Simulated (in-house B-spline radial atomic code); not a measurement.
# Mt⁵¹⁺: excited configurations in jj coupling

Aim: the energies of several excited configurations of Mt⁵¹⁺ above a reference configuration, each from its own self-consistent run.

Program: in-house B-spline radial atomic code version 1. Level of theory: Dirac-Hartree-Fock, average of configuration, Fermi nucleus, basis-set limit. These are calculated values, not measurements, unless marked.

### Step 1. The atom as given

| Quantity | Value |
| --- | --- |
| element | meitnerium (Z = 109) |
| charge | +51 |
| electrons | 58 |
| configuration | 1s2 2s2 2p6 3s2 3p6 3d10 4s2 4p6 4d10 4f-6 4f+6 |
| Hamiltonian | Dirac-Coulomb |
| nucleus | Fermi, rms radius 6.020 fm |

In configurations, a minus sign after the shell means j = l − 1/2 and a plus sign j = l + 1/2; the count of electrons follows.

The configuration is taken from the isoelectronic series, and need not be the lowest at this charge.

Settings, as recorded:

```ini
Z = 109
electrons = 58.0
configuration = 1s2 2s2 2p6 3s2 3p6 3d10 4s2 4p6 4d10 4f-6 4f+6
hamiltonian = dirac
method = hf
spin_polarised = False
nucleus = fermi
rms_radius = 6.019619753085271
mass_number = 277
atomic_mass = 277.153525
speed_of_light = 137.035999084
```

The reference is known from an earlier run: -42304.176401 hartree in all. Up to eight levels, counted from the top:

```
orbital  occupation  energy (eV)  <r> (bohr)
  3d5/2           6     -7929.13      0.1138
  4s1/2           2     -4794.82      0.2367
  4p1/2           2     -4562.99      0.2321
  4p3/2           4     -3882.87      0.2692
  4d3/2           4     -3526.35      0.2592
  4d5/2           6     -3403.54      0.2694
  4f5/2           6     -2950.46      0.2457
  4f7/2           6     -2913.18      0.2503
```

### Step 2. 1s2 2s2 2p6 3s2 3p6 3d10 4s2 4p6 4d10 4f-5 4f+6 5g+1

The settings differ from step 1 so:

```diff
@@ -2,3 +2,3 @@
 electrons = 58.0
-configuration = 1s2 2s2 2p6 3s2 3p6 3d10 4s2 4p6 4d10 4f-6 4f+6
+configuration = 1s2 2s2 2p6 3s2 3p6 3d10 4s2 4p6 4d10 4f-5 4f+6 5g+1
 hamiltonian = dirac
```

The program writes no log. Results of the run, from its result record (rounded, main fields):

```text
status: converged
iterations: 8
energy [hartree]: {"total": -42252.3271624, "kinetic": 58983.2882245, "nuclear": -110670.690762, "coulomb": 9978.44597442, "exact_exchange": -543.370599652}
breit [hartree]: {"gaunt": 77.99658, "retardation": -7.883789, "frequency_dependence": -2.242714}
qed [hartree]: {"self_energy": 74.67446, "uehling": -25.25445, "wichmann_kroll": 1.570358}
recoil [hartree]: 0.04279094
total_with_corrections [hartree]: -42133.4239291
orbitals [hartree, bohr; first row names the columns]:
  - ["name", "occ", "eps", "<r>"]
  - ["1s1/2", 2.0, -6654.8982, 0.010342]
  - ["2s1/2", 2.0, -1408.2452, 0.042421]
  - ["2p1/2", 2.0, -1369.9373, 0.033236]
  - ["2p3/2", 4.0, -1027.6979, 0.046037]
  - ["3s1/2", 2.0, -436.55308, 0.11165]
  - ["3p1/2", 2.0, -418.64095, 0.10357]
  - ["3p3/2", 4.0, -335.11918, 0.12597]
  - ["3d3/2", 4.0, -307.90261, 0.10761]
  - ["3d5/2", 6.0, -293.11326, 0.11378]
  - ["4s1/2", 2.0, -177.34328, 0.23613]
  - ["4p1/2", 2.0, -168.77023, 0.23151]
  - ["4p3/2", 4.0, -143.69272, 0.26837]
  - ["4d3/2", 4.0, -130.47659, 0.25821]
  - ["4d5/2", 6.0, -126.10631, 0.26823]
  - ["4f5/2", 5.0, -109.53371, 0.24417]
  - ["4f7/2", 6.0, -108.2498, 0.24885]
  - ["5g9/2", 1.0, -56.43429, 0.48387]
sum_r [bohr^k]: {"-1": 1015.997, "1": 10.25238, "2": 2.688896}
energy_minus_base [hartree]: 51.8492383
energy_minus_base_with_corrections [hartree]: 51.7860752
```

Wall time 1.2 s (1 thread, shared host).

energy_minus_base is the energy less that of the reference run.

### Step 3. 1s2 2s2 2p6 3s2 3p6 3d10 4s2 4p6 4d-4 4d+5 4f-4 4f+8 8g-1

The settings differ from step 2 so:

```diff
@@ -2,3 +2,3 @@
 electrons = 58.0
-configuration = 1s2 2s2 2p6 3s2 3p6 3d10 4s2 4p6 4d10 4f-5 4f+6 5g+1
+configuration = 1s2 2s2 2p6 3s2 3p6 3d10 4s2 4p6 4d-4 4d+5 4f-4 4f+8 8g-1
 hamiltonian = dirac
```

From the record:

```text
status: converged
iterations: 8
energy [hartree]: {"total": -42198.4064644, "kinetic": 58924.8192659, "nuclear": -110484.180703, "coulomb": 9903.10053722, "exact_exchange": -542.145564962}
breit [hartree]: {"gaunt": 77.87431, "retardation": -7.865787, "frequency_dependence": -2.24118}
qed [hartree]: {"self_energy": 74.67375, "uehling": -25.25582, "wichmann_kroll": 1.570442}
recoil [hartree]: 0.04276621
total_with_corrections [hartree]: -42079.6079829
orbitals [hartree, bohr; first row names the columns]:
  - ["name", "occ", "eps", "<r>"]
  - ["1s1/2", 2.0, -6656.622, 0.010342]
  - ["2s1/2", 2.0, -1409.8603, 0.042417]
  - ["2p1/2", 2.0, -1371.6142, 0.033233]
  - ["2p3/2", 4.0, -1029.2663, 0.046029]
  - ["3s1/2", 2.0, -437.82639, 0.11163]
  - ["3p1/2", 2.0, -419.8738, 0.10353]
  - ["3p3/2", 4.0, -336.4315, 0.12595]
  - ["3d3/2", 4.0, -309.07085, 0.10752]
  - ["3d5/2", 6.0, -294.49838, 0.11393]
  - ["4s1/2", 2.0, -178.52238, 0.23611]
  - ["4p1/2", 2.0, -169.89691, 0.23153]
  - ["4p3/2", 4.0, -144.84418, 0.26829]
  - ["4d3/2", 4.0, -131.55366, 0.25826]
  - ["4d5/2", 5.0, -127.51798, 0.26779]
  - ["4f5/2", 4.0, -110.6763, 0.24424]
  - ["4f7/2", 8.0, -109.39372, 0.24858]
  - ["8g7/2", 1.0, -21.918611, 1.5805]
sum_r [bohr^k]: {"-1": 1014.286, "1": 11.33039, "2": 5.250952}
energy_minus_base [hartree]: 105.769936
energy_minus_base_with_corrections [hartree]: 105.602021
```

Run time: 1.4 s. Hardware: 1 thread, shared host.

### Step 4. Run with 1s2 2s2 2p6 3s2 3p6 3d10 4s2 4p6 4d10 4f-6 4f+5 7s1

The settings differ from step 3 so:

```diff
@@ -2,3 +2,3 @@
 electrons = 58.0
-configuration = 1s2 2s2 2p6 3s2 3p6 3d10 4s2 4p6 4d-4 4d+5 4f-4 4f+8 8g-1
+configuration = 1s2 2s2 2p6 3s2 3p6 3d10 4s2 4p6 4d10 4f-6 4f+5 7s1
 hamiltonian = dirac
```

From the record:

```text
status: converged
iterations: 8
energy [hartree]: {"total": -42236.5421521, "kinetic": 58980.5013688, "nuclear": -110600.950301, "coulomb": 9927.99612526, "exact_exchange": -544.089345138}
breit [hartree]: {"gaunt": 78.06613, "retardation": -7.886542, "frequency_dependence": -2.241485}
qed [hartree]: {"self_energy": 74.70552, "uehling": -25.2673, "wichmann_kroll": 1.57108}
recoil [hartree]: 0.04281047
total_with_corrections [hartree]: -42117.5519354
orbitals [hartree, bohr; first row names the columns]:
  - ["name", "occ", "eps", "<r>"]
  - ["1s1/2", 2.0, -6655.6436, 0.010342]
  - ["2s1/2", 2.0, -1409.0551, 0.042422]
  - ["2p1/2", 2.0, -1370.7276, 0.033237]
  - ["2p3/2", 4.0, -1028.5036, 0.046038]
  - ["3s1/2", 2.0, -437.44588, 0.11166]
  - ["3p1/2", 2.0, -419.57565, 0.1036]
  - ["3p3/2", 4.0, -335.97747, 0.12597]
  - ["3d3/2", 4.0, -308.9077, 0.10768]
  - ["3d5/2", 6.0, -293.90854, 0.11376]
  - ["4s1/2", 2.0, -178.30921, 0.23608]
  - ["4p1/2", 2.0, -169.83109, 0.23147]
  - ["4p3/2", 4.0, -144.59074, 0.26827]
  - ["4d3/2", 4.0, -131.59659, 0.25799]
  - ["4d5/2", 6.0, -126.92076, 0.26812]
  - ["4f5/2", 6.0, -110.55342, 0.24401]
  - ["4f7/2", 5.0, -109.11513, 0.24862]
  - ["7s1/2", 1.0, -39.282667, 0.99678]
sum_r [bohr^k]: {"-1": 1015.357, "1": 10.75674, "2": 3.531762}
energy_minus_base [hartree]: 67.6342485
energy_minus_base_with_corrections [hartree]: 67.6580688
```

Wall time 1.1 s (1 thread, shared host).

### Step 5. Configuration 1s2 2s2 2p6 3s2 3p6 3d10 4s2 4p6 4d-3 4d+6 4f-4 4f+8 5d+1

The settings differ from step 4 so:

```diff
@@ -2,3 +2,3 @@
 electrons = 58.0
-configuration = 1s2 2s2 2p6 3s2 3p6 3d10 4s2 4p6 4d10 4f-6 4f+5 7s1
+configuration = 1s2 2s2 2p6 3s2 3p6 3d10 4s2 4p6 4d-3 4d+6 4f-4 4f+8 5d+1
 hamiltonian = dirac
```

From the record:

```text
status: converged
iterations: 8
energy [hartree]: {"total": -42243.4302605, "kinetic": 58961.0264084, "nuclear": -110639.565014, "coulomb": 9978.05443852, "exact_exchange": -542.946093342}
breit [hartree]: {"gaunt": 77.87691, "retardation": -7.877033, "frequency_dependence": -2.245095}
qed [hartree]: {"self_energy": 74.68323, "uehling": -25.25517, "wichmann_kroll": 1.570399}
recoil [hartree]: 0.04277116
total_with_corrections [hartree]: -42124.6342505
orbitals [hartree, bohr; first row names the columns]:
  - ["name", "occ", "eps", "<r>"]
  - ["1s1/2", 2.0, -6655.1886, 0.010342]
  - ["2s1/2", 2.0, -1408.414, 0.042418]
  - ["2p1/2", 2.0, -1370.0911, 0.033231]
  - ["2p3/2", 4.0, -1027.8824, 0.046031]
  - ["3s1/2", 2.0, -436.4599, 0.11164]
  - ["3p1/2", 2.0, -418.46063, 0.10354]
  - ["3p3/2", 4.0, -335.10049, 0.12599]
  - ["3d3/2", 4.0, -307.57735, 0.10767]
  - ["3d5/2", 6.0, -293.20972, 0.11383]
  - ["4s1/2", 2.0, -177.28429, 0.2362]
  - ["4p1/2", 2.0, -168.36604, 0.23161]
  - ["4p3/2", 4.0, -143.76474, 0.26843]
  - ["4d3/2", 3.0, -130.28463, 0.25839]
  - ["4d5/2", 6.0, -126.35006, 0.26812]
  - ["4f5/2", 4.0, -109.27239, 0.24446]
  - ["4f7/2", 8.0, -108.28587, 0.24895]
  - ["5d5/2", 1.0, -70.903764, 0.50173]
sum_r [bohr^k]: {"-1": 1015.711, "1": 10.26846, "2": 2.711903}
energy_minus_base [hartree]: 60.7461402
energy_minus_base_with_corrections [hartree]: 60.5757538
```

Run time: 1.2 s. Hardware: 1 thread, shared host.

Radial density 4πr²n(r) and radial functions P(r) = rR(r):

```
r (bohr)      4πr²n    4d5/2   4f7/2    5d5/2
 0.00106      65.42   0.0001  0.0000   0.0001
 0.00157      95.40   0.0003  0.0000   0.0002
 0.00232      131.1   0.0008  0.0000   0.0005
 0.00342      166.1   0.0025  0.0000   0.0016
 0.00505      189.1   0.0073  0.0001   0.0047
 0.00746      187.9   0.0207  0.0003   0.0133
  0.0110      168.0   0.0561  0.0014   0.0361
  0.0163      164.0   0.1451  0.0056   0.0934
  0.0241      199.3   0.3416  0.0214   0.2189
  0.0355      215.4   0.6992  0.0744   0.4441
  0.0525      180.0   1.1715  0.2318   0.7280
  0.0775      202.2   1.3702  0.6095   0.7962
   0.114      196.4   0.6317  1.2729   0.2198
   0.169      136.4  -1.1026  1.9880  -0.8534
   0.250      143.3  -2.1953  2.0541  -0.8654
   0.369      50.02  -1.4643  1.2203   0.8594
   0.545      5.572  -0.3509  0.3265   1.6959
   0.805     0.4042  -0.0215  0.0264   0.6256
    1.19   0.001889  -0.0002  0.0004   0.0434
    1.76  9.639e-08   0.0000  0.0000   0.0003
```

Clear maxima of the radial density (full grid of the record): 0.0061, 0.035, 0.094, 0.21 bohr.

### Step 6. The excitation energies

| net move | configuration | energy above the reference (eV) | with Breit, QED, recoil (eV) | largest <r> (bohr) |
| --- | --- | --- | --- | --- |
| 4f5/2 → 5g9/2 | 1s2 2s2 2p6 3s2 3p6 3d10 4s2 4p6 4d10 4f-5 4f+6 5g+1 | 1410.89 | 1409.17 | 0.484 |
| 4d3/2, 2×4f5/2 → 2×4f7/2, 5d5/2 | 1s2 2s2 2p6 3s2 3p6 3d10 4s2 4p6 4d-3 4d+6 4f-4 4f+8 5d+1 | 1652.99 | 1648.35 | 0.502 |
| 4f7/2 → 7s | 1s2 2s2 2p6 3s2 3p6 3d10 4s2 4p6 4d10 4f-6 4f+5 7s1 | 1840.42 | 1841.07 | 0.997 |
| 4d5/2, 2×4f5/2 → 2×4f7/2, 8g7/2 | 1s2 2s2 2p6 3s2 3p6 3d10 4s2 4p6 4d-4 4d+5 4f-4 4f+8 8g-1 | 2878.15 | 2873.58 | 1.58 |

**Reading.** The lowest of them is 4f5/2 → 5g9/2 at 1410.89 eV and the highest 4d5/2, 2×4f5/2 → 2×4f7/2, 8g7/2 at 2878.15 eV. These are averages over configurations, without correlation, not spectroscopic levels.
